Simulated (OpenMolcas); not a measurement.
# [VH8O4F2]+ (cis-[VF2(H2O)4]+), step by step, part 2 of 2

OpenMolcas 26.06. The steps go on from the part before.

## (4) A single-point energy at SC-NEVPT2(2,5)/ANO-RCC-VDZP (DKH2, RICD fitting, pt2 variant SC-NEVPT2) (run 10)

File step10.input:

```
* F2H8O4V NEVPT2
&GATEWAY
COORD
15
angstrom
V        0.252890       0.004060       0.251030
F        0.102140       0.149260       1.967050
O        0.068100      -0.137700      -1.814940
H        0.078550      -0.982880      -2.283270
H        0.436780       0.527970      -2.410460
F        1.967280      -0.122270       0.068480
O       -1.810800       0.117590       0.096160
H       -2.293020       0.954950       0.106710
H       -2.398370      -0.560970       0.453990
O        0.474980       2.155180       0.184490
H        1.414070       2.323950       0.003510
H        0.323590       2.470410       1.090560
O        0.214530      -2.144980       0.500430
H        0.046460      -2.304050       1.443590
H        1.122820      -2.450530       0.342660
BASIS=ANO-RCC-VDZP
GROUP=NoSym
RICD
&SEWARD
&RASSCF
FILEORB=$CurrDir/step2.RasOrb
SPIN=3
NACTEL=2 0 0
INACTIVE=39
RAS2=5
ORBLISTING=Nothing
&CASPT2
SC-NEVPT2
```

The run is started by

```sh
$ export MOLCAS_MEM=1860
$ pymolcas step10.input > step10.log
```

Output (excerpt; [...] marks lines left out):

```text
--- Start Module: gateway ---
[...]
--- Stop Module: gateway /rc=_RC_ALL_IS_WELL_ ---
[...]
      Basis functions          158
[...]
--- Start Module: rasscf ---
[...]
      Number of active orbitals                  5
[...]
      Spin quantum number                      1.0
[...]
      Active orbitals                            5
[...]
      Number of CSFs                            10
[...]
      Number of root(s) required                 1
[...]
      Convergence after 10 iterations
[...]
      printout of CI-coefficients larger than  0.05 for root  1
      energy=   -1451.730800
      conf/sym  11111     Coeff  Weight
             1  uu000  -0.99073 0.98155
             8  00uu0   0.13582 0.01845
      Natural orbitals and occupation numbers for root  1
      sym 1:   0.981553   0.981553   0.018447   0.018447   0.000000
      ************************************************************************************************************************
      *                                                    Final results                                                     *
[...]
::    RASSCF root number  1 Total energy:  -1451.73079955
[...]
      Total electronic charge=   80.000000
      Total            charge=    1.000000
[...]
      Dipole Moment (debye):
      Origin of the operator (angstrom)=    0.2117    0.0034    0.2091
                   X= -4.2752E+00               Y= -7.1444E-02               Z= -4.1911E+00           Total=  5.9873E+00
      Center of Charge (angstrom)
[...]
--- Stop Module: rasscf /rc=_RC_ALL_IS_WELL_ ---
[...]
--- Start Module: caspt2 ---
[...]
      E2 (Variational):          -1.5388802047
[...]
      E2 (Variational):          -1.5388566478
      Total energy:           -1453.2696561937
[...]
      Reference weight:           0.72067
[...]
::    SC-NEVPT2 Root  1     Total energy:  -1453.26965619
[...]
--- Stop Module: caspt2 /rc=_RC_ALL_IS_WELL_ ---
[...]
```

Wall time 43 s (1 thread of Arm Neoverse V1, shared host); peak memory 0.27 GiB.

## (5) Overview of the runs

```
run                                                                                                                     level  integral approximation       task     partner   energy (Eh)  wall time
  1                                                                                                    ROHF/ANO-RCC-MB (DKH2)                    none     energy        base  -1451.216872       16 s
  2                                                         CASSCF(2,5)/ANO-RCC-VDZP (DKH2, RICD fitting, 10 states averaged)                    RICD    excited        base  -1451.727174       67 s
  3                                       CASSCF(2,5)/ANO-RCC-VDZP (DKH2, RICD fitting, multiplet size 3, 10 states averaged)                    RICD  magnetism        base  -1451.727174       38 s
  4  CASPT2(2,5)/ANO-RCC-VDZP (DKH2, RICD fitting, ipea shift 0.25 Eh, multiplet size 3, pt2 variant XMS, 10 states averaged)                    RICD  magnetism        base  -1453.299660    2.7 min
  5                            SC-NEVPT2(2,5)/ANO-RCC-VDZP (DKH2, RICD fitting, pt2 variant QD-SC-NEVPT2, 10 states averaged)                    RICD    excited        base  -1453.272502    1.7 min
  6                                                 MC-PDFT[ftPBE](2,5)/ANO-RCC-VDZP (DKH2, RICD fitting, 10 states averaged)                    RICD    excited        base  -1454.738023       95 s
  7                                         CASPT2(2,5)/ANO-RCC-VDZP (DKH2, RICD fitting, ipea shift 0.25 Eh, pt2 variant SS)                    RICD     energy  other spin  -1453.232695    2.7 min
  8                                                   SC-NEVPT2(2,5)/ANO-RCC-VDZP (DKH2, RICD fitting, pt2 variant SC-NEVPT2)                    RICD     energy  other spin  -1453.221700    2.5 min
  9                                         CASPT2(2,5)/ANO-RCC-VDZP (DKH2, RICD fitting, ipea shift 0.25 Eh, pt2 variant SS)                    RICD     energy        base  -1453.285315       50 s
 10                                                   SC-NEVPT2(2,5)/ANO-RCC-VDZP (DKH2, RICD fitting, pt2 variant SC-NEVPT2)                    RICD     energy        base  -1453.269656       43 s
```

## (6) Summary of results

The summary covers parts 1 to 2.

| quantity | value |
| --- | --- |
| run 10, SC-NEVPT2(2,5)/ANO-RCC-VDZP: total energy | -1453.26966 Eh |
| vertical energy of the singlet above the triplet, CASPT2(2,5)/ANO-RCC-VDZP | 1.432 eV |
| vertical energy of the singlet above the triplet, SC-NEVPT2(2,5)/ANO-RCC-VDZP | 1.305 eV |

In words: At CASPT2(2,5)/ANO-RCC-VDZP: at this shape the singlet lies 1.43 eV (33 kcal/mol) above the triplet. At SC-NEVPT2(2,5)/ANO-RCC-VDZP: at this shape the singlet lies 1.30 eV (126 kJ/mol) above the triplet. In run 1 the basis is minimal, so the values are rough. All runs together took 15 min, the longest 2.7 min.
